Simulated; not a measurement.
# NaH3: which structure is lowest, part 2 of 3

2 trial structures of NaH3 are relaxed, then compared.

DFT PBE, scalar-relativistic, plane waves, PAW. Earlier steps stand in the parts before.

## Step 4: Full relaxation (candidate A)

Contents of input.yaml:

```yaml
crystal:
  lattice:
    - [2.563343208, 1.4799468912, 2.9844159773]
    - [-2.563343208, 1.4799468912, 2.9844159773]
    - [0.0, -2.9598937823, 2.9844159773]
  atoms:
    - { symbol: Na, position: [0.5, 0.5, 0.5] }
    - { symbol: Na, position: [0.0, 0.0, 0.0] }
    - { symbol: H, position: [0.8980296828, 0.6019703172, 0.75] }
    - { symbol: H, position: [0.75, 0.8980296828, 0.6019703172] }
    - { symbol: H, position: [0.6019703172, 0.75, 0.8980296828] }
    - { symbol: H, position: [0.1019703172, 0.3980296828, 0.25] }
    - { symbol: H, position: [0.25, 0.1019703172, 0.3980296828] }
    - { symbol: H, position: [0.3980296828, 0.25, 0.1019703172] }
basis:
  ecutwfc: 420
kpoints:
  mp_grid: { grid: [12, 12, 12] }
hamiltonian:
  xc: pbe
scf:
  occupations: { method: gaussian, width: 0.1 }
output:
  forces: true
  stress: true
  eigenvalues: true
relax:
  adjacent_minimum: "off"
  f_tol: 0.01
  max_steps: 80
  cell: { stress_tol: 0.05 }
```

Run with:

```bash
$ dft run input.yaml --threads 1 --pin off --max-ram 2560MiB --backend cpu --events-out ev --progress --plain --runs-dir out
```

Standard output:

```text
Warning: RAYON_NUM_THREADS=1 ignored (pool sized by the plan → 1); use --threads N
Engine: dft, x86_64-unknown-linux-gnu
Pseudopotentials: kind: paw
Pseudopotential: Na, paw, valence charge 9, recommended cutoff 420 eV (normal), Na.paw
Pseudopotential: H, paw, valence charge 1, recommended cutoff 420 eV (normal), H.paw
Functional definition: PBE
  parameter kappa = 0.804
  parameter beta = 0.06672455060314922
  exchange = pbe_x(kappa = kappa, mu = beta*pi^2/3)
  correlation = pbe_c(beta = beta)
Crystal: 8 atoms, lattice volume = 67.930 Å³
Basis set: ecut = 420 eV, 1287 PW (Γ), exchange–correlation on 60×60×60 points (8 copies of the dense FFT grid, shifted against one another)
Bands: 20, of which v1, the nominal top of the filled ones, is band 12 counted from 1 (11 counted from 0)
Symmetry: 12 space group operations
Space group: R-3c (ITA 167), of the structure as read, at distance tolerance 4.1e-5 Å
k-points: 189 of 1728
Non-local potential: Na, projectors of the file, l = 0: 3, l = 1: 2, l = 2: 1
Non-local potential: H, projectors of the file, l = 0: 2, l = 1: 1
PAW form: soft (Blöchl's): semilocal exchange-correlation on the pseudo side does not see the compensation charge
PAW one-centre angular grid: Na, 110 points (default); XC on 64 Gauss nodes
PAW one-centre angular grid: H, 110 points (default); XC on 64 Gauss nodes
Initial density: superposition of atomic densities (neutral atoms: chi_scale 0, normalization atom), corrected by the library's trained network
Initial wavefunctions: pseudopotential atomic-orbital guess
Functional: x = pbe(κ = 0.804, μ = 0.2195149727645171), c = pbe(β = 0.06672455060314922)
SCF iter   1: F=—  HF=-3062.364538 eV  |F-HF|=—  |Δ(HF+E_count)|=         —  Δρ=1.08e-2  dr2=7.71e-2  ethr=1.77e-3  ⟨swp⟩=5.0  Hψ=17132  notcnv=0  defer=234
preconditioner: auto → Kerker (q_TF=auto, 2.294 Å⁻¹)  [metal: Δε(μ)=0.020 eV  Ē_g=10.527 eV  σ=0.100 eV  W_gap=0.11  n_scr=14 (ndim 8)  ℏωp=12.7 eV  f_vac=0.000  D(μ)=1.42/eV (n_scr^D=6)]
SCF iter   2: F=—  HF=-3062.357199 eV  |F-HF|=—  |Δ(HF+E_count)|=   7.34e-3  Δρ=6.33e-3  dr2=3.02e-2  ethr=3.21e-4  ⟨swp⟩=1.3  Hψ=5351  notcnv=0  defer=286
SCF iter   3: F=—  HF=-3062.354288 eV  |F-HF|=—  |Δ(HF+E_count)|=   2.91e-3  Δρ=1.51e-3  dr2=2.29e-3  ethr=1.26e-4  ⟨swp⟩=2.0  Hψ=4317  notcnv=0  defer=287
SCF iter   4: F=—  HF=-3062.354042 eV  |F-HF|=—  |Δ(HF+E_count)|=   2.46e-4  Δρ=6.22e-4  dr2=1.97e-4  ethr=9.56e-6  ⟨swp⟩=2.1  Hψ=5133  notcnv=0  defer=287
SCF iter   5: F=—  HF=-3062.354127 eV  |F-HF|=—  |Δ(HF+E_count)|=   8.50e-5  Δρ=6.07e-5  dr2=2.16e-6  ethr=8.19e-7  ⟨swp⟩=2.0  Hψ=4016  notcnv=0  defer=287
SCF iter   6: F=—  HF=-3062.354156 eV  |F-HF|=—  |Δ(HF+E_count)|=   2.91e-5  Δρ=1.38e-5  dr2=6.78e-8  ethr=4.17e-10  ⟨swp⟩=6.7  Hψ=17055  notcnv=0
SCF iter   7: F=-3062.354156 eV  HF=-3062.354156 eV  |F-HF|=2.80e-9  |Δ(HF+E_count)|=   1.07e-7  Δρ=2.05e-6  dr2=3.17e-9  ethr=2.82e-10  ⟨swp⟩=2.0  Hψ=10859  notcnv=0
SCF 1 converged in 7 iterations: F = -3062.354156 eV  dr2 = 3.17e-9
relax step   1: F+E_penalty+E_count = -3062.35415582 eV  Δ(F+E_penalty+E_count) = +0.000e0 eV  max|allowed force component| = 1.795e-3 eV/Å  Δτ_max = 0.0000 Å  P = +0.149 GPa  Ω = 67.930 Å³  (7 SCF iters, dr2 threshold 1.00e-7 eV, accepted)
Crystal: 8 atoms, lattice volume = 68.446 Å³
Basis set: ecut = 420 eV, 1317 PW (Γ), exchange–correlation on 60×60×60 points (8 copies of the dense FFT grid, shifted against one another)
Initial density: handed on by an earlier stage of this run
Initial wavefunctions: those handed on with the density
iter 1 solved again at ethr=1.90e-7 eV; its pass at ethr=3.10e-3 eV (dr2=4.55e-5 eV) is discarded
SCF iter   1: F=—  HF=-3062.353808 eV  |F-HF|=—  |Δ(HF+E_count)|=         —  Δρ=2.74e-4  dr2=4.65e-5  ethr=1.90e-7  ⟨swp⟩=2.0  Hψ=19118  notcnv=0
preconditioner: auto → Kerker (q_TF=auto, 2.291 Å⁻¹)  [metal: Δε(μ)=0.011 eV  Ē_g=10.570 eV  σ=0.100 eV  W_gap=0.06  n_scr=14 (ndim 8)  ℏωp=12.7 eV  f_vac=0.000  D(μ)=1.38/eV (n_scr^D=6)]
SCF iter   2: F=—  HF=-3062.353828 eV  |F-HF|=—  |Δ(HF+E_count)|=   2.02e-5  Δρ=1.72e-4  dr2=2.21e-5  ethr=1.90e-7  ⟨swp⟩=1.0  Hψ=3780  notcnv=0
SCF iter   3: F=—  HF=-3062.353822 eV  |F-HF|=—  |Δ(HF+E_count)|=   6.08e-6  Δρ=2.96e-5  dr2=6.80e-7  ethr=9.19e-8  ⟨swp⟩=1.9  Hψ=4096  notcnv=0
SCF iter   4: F=—  HF=-3062.353822 eV  |F-HF|=—  |Δ(HF+E_count)|=   5.83e-8  Δρ=1.44e-5  dr2=8.53e-8  ethr=2.83e-9  ⟨swp⟩=2.5  Hψ=5915  notcnv=0
iter 5 did not close the SCF: its close was put off for the readings that it lacked (scf_convergence_deferred on its scf_iter line)
SCF iter   5: F=-3062.353822 eV  HF=-3062.353822 eV  |F-HF|=3.06e-9  |Δ(HF+E_count)|=   1.33e-8  Δρ=2.45e-6  dr2=2.77e-9  ethr=3.55e-10  ⟨swp⟩=3.0  Hψ=6099  notcnv=0
SCF iter   6: F=-3062.353822 eV  HF=-3062.353822 eV  |F-HF|=1.55e-10  |Δ(HF+E_count)|=   3.27e-9  Δρ=5.23e-7  dr2=1.28e-10  ethr=1.16e-11  ⟨swp⟩=1.0  Hψ=9095  notcnv=0
SCF 2 converged in 6 iterations: F = -3062.353822 eV  dr2 = 1.28e-10
relax step   2: F+E_penalty+E_count = -3062.35382210 eV  Δ(F+E_penalty+E_count) = +3.337e-4 eV  max|allowed force component| = 3.167e-3 eV/Å  Δτ_max = 0.0024 Å  P = -0.069 GPa  Ω = 68.446 Å³  energy of the carried Pulay correction = -5.071e-4 eV  (6 SCF iters, dr2 threshold 8.51e-8 eV, accepted)
Crystal: 8 atoms, lattice volume = 68.312 Å³
iter 1 solved again at ethr=1.44e-8 eV; its pass at ethr=3.10e-3 eV (dr2=3.46e-6 eV) is discarded
SCF iter   1: F=—  HF=-3062.353967 eV  |F-HF|=—  |Δ(HF+E_count)|=         —  Δρ=8.11e-5  dr2=3.84e-6  ethr=1.44e-8  ⟨swp⟩=2.0  Hψ=18785  notcnv=0
preconditioner: auto → Kerker (q_TF=auto, 2.292 Å⁻¹)  [metal: Δε(μ)=0.011 eV  Ē_g=10.585 eV  σ=0.100 eV  W_gap=0.06  n_scr=14 (ndim 8)  ℏωp=12.7 eV  f_vac=0.000  D(μ)=1.37/eV (n_scr^D=6)]
SCF iter   2: F=—  HF=-3062.353992 eV  |F-HF|=—  |Δ(HF+E_count)|=   2.51e-5  Δρ=4.89e-5  dr2=1.59e-6  ethr=1.44e-8  ⟨swp⟩=2.5  Hψ=5153  notcnv=0
SCF iter   3: F=—  HF=-3062.353992 eV  |F-HF|=—  |Δ(HF+E_count)|=   3.34e-7  Δρ=6.84e-6  dr2=4.11e-8  ethr=6.62e-9  ⟨swp⟩=2.0  Hψ=4249  notcnv=0
iter 4 did not close the SCF: its close was put off for the readings that it lacked (scf_convergence_deferred on its scf_iter line)
SCF iter   4: F=-3062.353992 eV  HF=-3062.353992 eV  |F-HF|=6.83e-10  |Δ(HF+E_count)|=   2.20e-9  Δρ=3.68e-6  dr2=8.11e-9  ethr=1.71e-10  ⟨swp⟩=2.6  Hψ=6332  notcnv=0
iter 5 did not close the SCF: its close was put off for the readings that it lacked (scf_convergence_deferred on its scf_iter line)
SCF iter   5: F=-3062.353992 eV  HF=-3062.353992 eV  |F-HF|=5.01e-10  |Δ(HF+E_count)|=  5.98e-10  Δρ=8.82e-7  dr2=3.28e-10  ethr=3.38e-11  ⟨swp⟩=2.0  Hψ=4515  notcnv=0
SCF iter   6: F=-3062.353992 eV  HF=-3062.353992 eV  |F-HF|=2.73e-11  |Δ(HF+E_count)|=  5.16e-10  Δρ=1.95e-7  dr2=1.51e-11  ethr=1.37e-12  ⟨swp⟩=1.2  Hψ=9209  notcnv=0
SCF 3 converged in 6 iterations: F = -3062.353992 eV  dr2 = 1.51e-11
relax step   3: F+E_penalty+E_count = -3062.35399206 eV  Δ(F+E_penalty+E_count) = -1.700e-4 eV  max|allowed force component| = 5.000e-4 eV/Å  Δτ_max = 0.0001 Å  P = +0.004 GPa  Ω = 68.312 Å³  energy of the carried Pulay correction = -3.754e-4 eV  (6 SCF iters, dr2 threshold 2.16e-8 eV, accepted)
Initial wavefunctions: pseudopotential atomic-orbital guess (no wavefunctions were taken with the density)
iter 1 solved again at ethr=4.45e-8 eV; its pass at ethr=3.10e-3 eV (dr2=1.07e-5 eV) is discarded
SCF iter   1: F=—  HF=-3062.353677 eV  |F-HF|=—  |Δ(HF+E_count)|=         —  Δρ=2.71e-4  dr2=1.07e-6  ethr=4.45e-8  ⟨swp⟩=3.1  Hψ=25973  notcnv=0
SCF iter   2: F=—  HF=-3062.354209 eV  |F-HF|=—  |Δ(HF+E_count)|=   5.31e-4  Δρ=1.37e-4  dr2=2.68e-7  ethr=4.44e-9  ⟨swp⟩=2.0  Hψ=5696  notcnv=0
SCF iter   3: F=—  HF=-3062.354382 eV  |F-HF|=—  |Δ(HF+E_count)|=   1.73e-4  Δρ=2.61e-6  dr2=9.50e-10  ethr=1.11e-9  ⟨swp⟩=2.0  Hψ=5338  notcnv=0
SCF iter   4: F=—  HF=-3062.354382 eV  |F-HF|=—  |Δ(HF+E_count)|=   3.23e-8  Δρ=6.91e-7  dr2=1.42e-10  ethr=3.96e-12  ⟨swp⟩=2.0  Hψ=5682  notcnv=0
iter 5 did not close the SCF: its close was put off for the readings that it lacked (scf_convergence_deferred on its scf_iter line)
SCF iter   5: F=-3062.354382 eV  HF=-3062.354382 eV  |F-HF|=2.09e-11  |Δ(HF+E_count)|=  3.14e-10  Δρ=2.84e-7  dr2=3.54e-11  ethr=1.00e-12  ⟨swp⟩=2.0  Hψ=4242  notcnv=0
SCF iter   6: F=-3062.354382 eV  HF=-3062.354382 eV  |F-HF|=4.55e-13  |Δ(HF+E_count)|=  2.77e-11  Δρ=6.38e-8  dr2=3.63e-12  ethr=1.00e-12  ⟨swp⟩=2.3  Hψ=10696  notcnv=0
SCF 4 converged in 6 iterations: F = -3062.354382 eV  dr2 = 3.63e-12
relax step   4: F+E_penalty+E_count = -3062.35438158 eV  Δ(F+E_penalty+E_count) = -3.895e-4 eV  max|allowed force component| = 6.178e-4 eV/Å  Δτ_max = 0.0000 Å  P = +0.008 GPa  Ω = 68.312 Å³  stress off target by 1.48e-2 GPa  SCF on the basis re-selected at this cell (its energy is not comparable with the rows above)  (6 SCF iters)
basis re-selected at this cell: Δ(F+E_penalty+E_count) = -3.895e-4 eV, ΔP = +0.004 GPa vs the last step (what re-selecting the basis moved, of the pressure what is left beyond the Pulay correction that the steps carried, after the strain that the cell walked since its last selection, with what the two solves' SCF thresholds leave and, on support functions, any second-order correction that the steps lacked; it is no measure of the basis error at this ecutwfc). This SCF's stress stands 1.48e-2 GPa from its target on what of the cell is left free (relax.cell.stress_tol is 5.00e-2 GPa) and its largest allowed force component is 6.18e-4 eV/Å (relax.f_tol is 1.00e-2 eV/Å): within both
SCF converged after 6 iterations
Free energy (F): -3062.354382 eV
Harris-Foulkes:  -3062.354382 eV  (|F-HF|=4.55e-13)
Internal energy: -3062.347507 eV  (E = F + TS)
E sigma→0 (E₀):  -3062.350944 eV
Entropy (-TS):   -0.006875 eV (-0.859 meV/atom)
Fermi energy:    2.853200 eV
--- Per-component energies (eV) ---
  E_band       = -463.357537
  E_kinetic    = 316.351752
  E_local      = -2694.965619  (includes V_loc(G=0)·N_el)
  E_nonlocal   = 237.950500
  E_hartree    = 962.895856
  E_xc         = -128.971480
  E_vxc        = -166.325469  (∫ρ·V_xc dr)
  E_paw        = -528.474061  (= ΣΔE_a)
  E_vpaw       = -82.154801  (= ΣTr[D̂ρ^β])
  E_aug_tail   = -0.005650  (compensation charges beyond the density's cutoff)
  E_ewald      = -1227.128804
  E_smearing   = -0.006875  (= −TS)
  E_closure    = 0.000000  (closes the sum)
  Σ components = -3062.354382   (vs F -3062.354382, Δ=0.00e0)
--- Forces (eV/Å), atoms counted from 1 ---
  atom   1  Na     0.00000000     0.00000000    -0.00000000
  atom   2  Na    -0.00000000     0.00000000     0.00000000
  atom   3  H      0.00061782     0.00000000     0.00000000
  atom   4  H     -0.00030891     0.00053505    -0.00000000
  atom   5  H     -0.00030891    -0.00053505     0.00000000
  atom   6  H     -0.00061782    -0.00000000     0.00000000
  atom   7  H      0.00030891    -0.00053505     0.00000000
  atom   8  H      0.00030891     0.00053505    -0.00000000
  max |Σ_I F_I| component: 2.60e-18 eV/Å
--- Stress (GPa, compression-positive) ---
        0.004335       0.000000       0.000000
        0.000000       0.004335       0.000000
        0.000000       0.000000       0.014768
  P = ⅓ Tr σ = 0.0078 GPa (0.078 kbar)
--- Band table (eV; the first three rows and the last of 189) ---
  k-point 0: bands = ["-49.1363", "-49.1262", "-21.0931", "-21.0803", "-21.0803", "-21.0661", "-21.0172", "-21.0172", "-6.8148", "-3.4234", "1.8690", "1.8690", "5.2338", "5.2338", "8.0123", "8.5140", "8.5140", "9.3583", "11.4926", "11.4926"]
  k-point 1: bands = ["-49.1361", "-49.1264", "-21.0929", "-21.0795", "-21.0792", "-21.0669", "-21.0186", "-21.0182", "-6.7664", "-3.4962", "1.8931", "1.9061", "5.0702", "5.1278", "7.8896", "8.2614", "8.8876", "9.7455", "11.1224", "11.7089"]
  k-point 2: bands = ["-49.1355", "-49.1269", "-21.0924", "-21.0772", "-21.0760", "-21.0690", "-21.0228", "-21.0213", "-6.6235", "-3.7048", "1.9629", "2.0169", "4.6580", "4.8474", "7.8856", "7.9373", "9.4782", "10.4712", "10.7449", "12.2401"]
  k-point 188: bands = ["-49.1308", "-49.1308", "-21.0924", "-21.0924", "-21.0534", "-21.0534", "-21.0534", "-21.0534", "-4.8370", "-4.8370", "2.3599", "2.3599", "2.3599", "2.3599", "5.5172", "5.5172", "13.5342", "13.5342", "13.5342", "13.5342"]
--- Relaxed structure (3 steps of the walk, 3 accepted, 1 SCFs on fresh bases) ---
  F+E_penalty+E_count = -3062.35438158 eV   max|allowed force component| = 6.178e-4 eV/Å   (the final SCF, on the basis selected at the relaxed cell)
  cell:  # Å, volume = 68.3117 Å³
    - [2.5694472461508617, 1.4834710592504232, 2.9869292112169497]
    - [-2.5694472461508617, 1.4834710592504232, 2.9869292112169497]
    - [3.560101945321838e-19, -2.9669421184508047, 2.9869292112418036]
  atoms:
    - { symbol: Na, position: [0.5000000000000001, 0.5000000000000001, 0.5000000000000001] }
    - { symbol: Na, position: [4.57505057144599e-21, -5.3381707007979395e-21, 7.631201293373283e-22] }
    - { symbol: H, position: [0.8975344745631598, 0.6024655254368404, 0.7500000000000001] }
    - { symbol: H, position: [0.7500000000000002, 0.8975344745631599, 0.6024655254368405] }
    - { symbol: H, position: [0.6024655254368403, 0.75, 0.8975344745631595] }
    - { symbol: H, position: [0.10246552543684023, 0.3975344745631598, 0.25000000000000006] }
    - { symbol: H, position: [0.2500000000000001, 0.10246552543684034, 0.3975344745631598] }
    - { symbol: H, position: [0.39753447456315977, 0.24999999999999997, 0.1024655254368402] }
```

It took 60 s on 1 thread of Intel Xeon Platinum 8259CL at 2.50GHz (Skylake/Cascade Lake), shared host; peak memory 0.55 GiB.

The steps of the relaxation:

```
step  energy from step 1 (eV/cell)  largest force component (eV/Å)  pressure (GPa)  volume (Å³)
   1                        0.0000                          0.0018            0.15        67.93
   2                        0.0003                          0.0032           -0.07        68.45
   3                        0.0002                          0.0005            0.00        68.31
   4                       -0.0002                          0.0006            0.01        68.31
```

Step 1 is the start. Step 4 repeats the geometry before it on a plane-wave basis chosen anew for that cell, so its energy need not be comparable with the rows above.

Lengths and angles in the start's conventional setting:

|  | before | after | change |
| --- | --- | --- | --- |
| a (Å) | 5.127 | 5.139 | +0.2 % |
| b (Å) | 5.127 | 5.139 | +0.2 % |
| c (Å) | 8.953 | 8.961 | +0.1 % |
| volume (Å³/atom) | 8.49 | 8.54 | +0.6 % |
| shortest distance (Å) | 1.314 | 1.313 | -0.1 % |
| space group (0.01 Å) | R-3c | R-3c | same |

The run keeps the 12 symmetry operations of the start, so it could not have lowered the symmetry.

## Step 5: Changing settings: mixing.algorithm msr1, mixing.beta 0.05, mixing.ndim 8

Contents of input.yaml:

```yaml
crystal:
  lattice:
    - [2.5694472462, 1.4834710593, 2.9869292112]
    - [-2.5694472462, 1.4834710593, 2.9869292112]
    - [0.0, -2.9669421185, 2.9869292112]
  atoms:
    - { symbol: Na, position: [0.5, 0.5, 0.5] }
    - { symbol: Na, position: [0.0, 0.0, 0.0] }
    - { symbol: H, position: [0.8975344746, 0.6024655254, 0.75] }
    - { symbol: H, position: [0.75, 0.8975344746, 0.6024655254] }
    - { symbol: H, position: [0.6024655254, 0.75, 0.8975344746] }
    - { symbol: H, position: [0.1024655254, 0.3975344746, 0.25] }
    - { symbol: H, position: [0.25, 0.1024655254, 0.3975344746] }
    - { symbol: H, position: [0.3975344746, 0.25, 0.1024655254] }
basis:
  ecutwfc: 420
kpoints:
  mp_grid: { grid: [12, 12, 12] }
hamiltonian:
  xc: pbe
scf:
  occupations: { method: gaussian, width: 0.1 }
  mixing: { algorithm: msr1, beta: 0.05, ndim: 8 }
output:
  forces: true
  eigenvalues: true
  stress: true
```

Run with:

```bash
$ dft run input.yaml --threads 1 --pin off --max-ram 2560MiB --backend cpu --events-out ev --progress --plain --runs-dir out
```

Standard output, shortened:

```text
Warning: RAYON_NUM_THREADS=1 ignored (pool sized by the plan → 1); use --threads N
[...]
Pseudopotentials: kind: paw
Pseudopotential: Na, paw, valence charge 9, recommended cutoff 420 eV (normal), Na.paw
Pseudopotential: H, paw, valence charge 1, recommended cutoff 420 eV (normal), H.paw
Functional definition: PBE
[...]
Crystal: 8 atoms, lattice volume = 68.312 Å³
[...]
--- Stress (GPa, compression-positive) ---
        0.004281       0.000000       0.000000
        0.000000       0.004281       0.000000
        0.000000       0.000000       0.014696
  P = ⅓ Tr σ = 0.0078 GPa (0.078 kbar)
--- Band table (eV; the first three rows and the last of 189) ---
  k-point 0: bands = ["-49.1362", "-49.1262", "-21.0931", "-21.0803", "-21.0803", "-21.0661", "-21.0172", "-21.0172", "-6.8148", "-3.4235", "1.8689", "1.8689", "5.2338", "5.2338", "8.0123", "8.5140", "8.5140", "9.3583", "11.4925", "11.4925"]
[...]
```

Run time: 15 s. Hardware: 1 thread of Intel Xeon Platinum 8259CL at 2.50GHz (Skylake/Cascade Lake), shared host; peak memory 0.51 GiB.

| run | ending | energy change | pressure (GPa) | gap (eV) | force (eV/Å) | cycles | time |
| --- | --- | --- | --- | --- | --- | --- | --- |
| step 4 | converged | 0 | 0.0 | 0.00 | 0.00 | - | 60 s |
| variant | converged | 0.0 meV/atom | 0.0 | 0.00 | 0.00 | 7 | 15 s |

With the changed mixing the energy agrees within 0.5 meV/atom.

## Step 6: Candidate B: Cu3Au (L1_2) type (Pm-3m, No. 221)

It takes space group Pm-3m (No. 221, cubic). The conventional cell has a = 3.363 Å, b = 3.363 Å, c = 3.363 Å, α = 90.00°, β = 90.00°, γ = 90.00°. Na (site symmetry m-3m) has 12 H at 2.38 Å as nearest neighbours. H (site symmetry 4/mmm) is surrounded by 4 Na at 2.38 Å and 8 H at 2.38 Å.

```
Na H
1.0
     3.36318    0.00000    0.00000
     0.00000    3.36318    0.00000
     0.00000    0.00000    3.36318
Na H
1 3
Direct
  0.00000 0.00000 0.00000
  0.00000 0.50000 0.50000
  0.50000 0.00000 0.50000
  0.50000 0.50000 0.00000
```

## Step 7: Quick check of gap, pressure and forces (candidate B)

Contents of input.yaml:

```yaml
crystal:
  lattice:
    - [3.3631824213, 0.0, 0.0]
    - [0.0, 3.3631824213, 0.0]
    - [0.0, 0.0, 3.3631824213]
  atoms:
    - { symbol: Na, position: [0.0, 0.0, 0.0] }
    - { symbol: H, position: [0.0, 0.5, 0.5] }
    - { symbol: H, position: [0.5, 0.0, 0.5] }
    - { symbol: H, position: [0.5, 0.5, 0.0] }
basis:
  ecutwfc: 420
kpoints:
  mp_grid: { grid: [6, 6, 6] }
hamiltonian:
  xc: pbe
scf:
  occupations: { method: gaussian, width: 0.1 }
  lower_state_search: "off"
output:
  forces: true
  stress: true
  eigenvalues: true
```

Run with:

```bash
$ dft run input.yaml --threads 1 --pin off --max-ram 2560MiB --backend cpu --events-out ev --progress --plain --runs-dir out
```

Standard output, shortened:

```text
Warning: RAYON_NUM_THREADS=1 ignored (pool sized by the plan → 1); use --threads N
[...]
Pseudopotentials: kind: paw
Pseudopotential: Na, paw, valence charge 9, recommended cutoff 420 eV (normal), Na.paw
Pseudopotential: H, paw, valence charge 1, recommended cutoff 420 eV (normal), H.paw
Functional definition: PBE
[...]
Crystal: 4 atoms, lattice volume = 38.041 Å³
[...]
  atom   3  H     -0.00000000    -0.00000000    -0.00000000
  atom   4  H      0.00000000    -0.00000000    -0.00000000
[...]
--- Stress (GPa, compression-positive) ---
       -2.906445      -0.000000       0.000000
        0.000000      -2.906445       0.000000
        0.000000       0.000000      -2.906445
  P = ⅓ Tr σ = -2.9064 GPa (-29.064 kbar)
--- Band table (eV; the first three rows and the last of 20) ---
  k-point 0: bands = ["-49.7486", "-21.6512", "-21.6512", "-21.6512", "-5.7051", "2.1740", "2.1740", "10.2565", "10.2565", "10.2565"]
[...]
```

It took 1.2 s on 1 thread of Intel Xeon Platinum 8259CL at 2.50GHz (Skylake/Cascade Lake), shared host; peak memory 0.32 GiB.

The probe gives pressure -2.9 GPa, largest force 0.00 eV/Å, gap on this mesh none (metal). The gap decides the next run's mesh: 14×14×14 points.

[end of part 2 of 3]
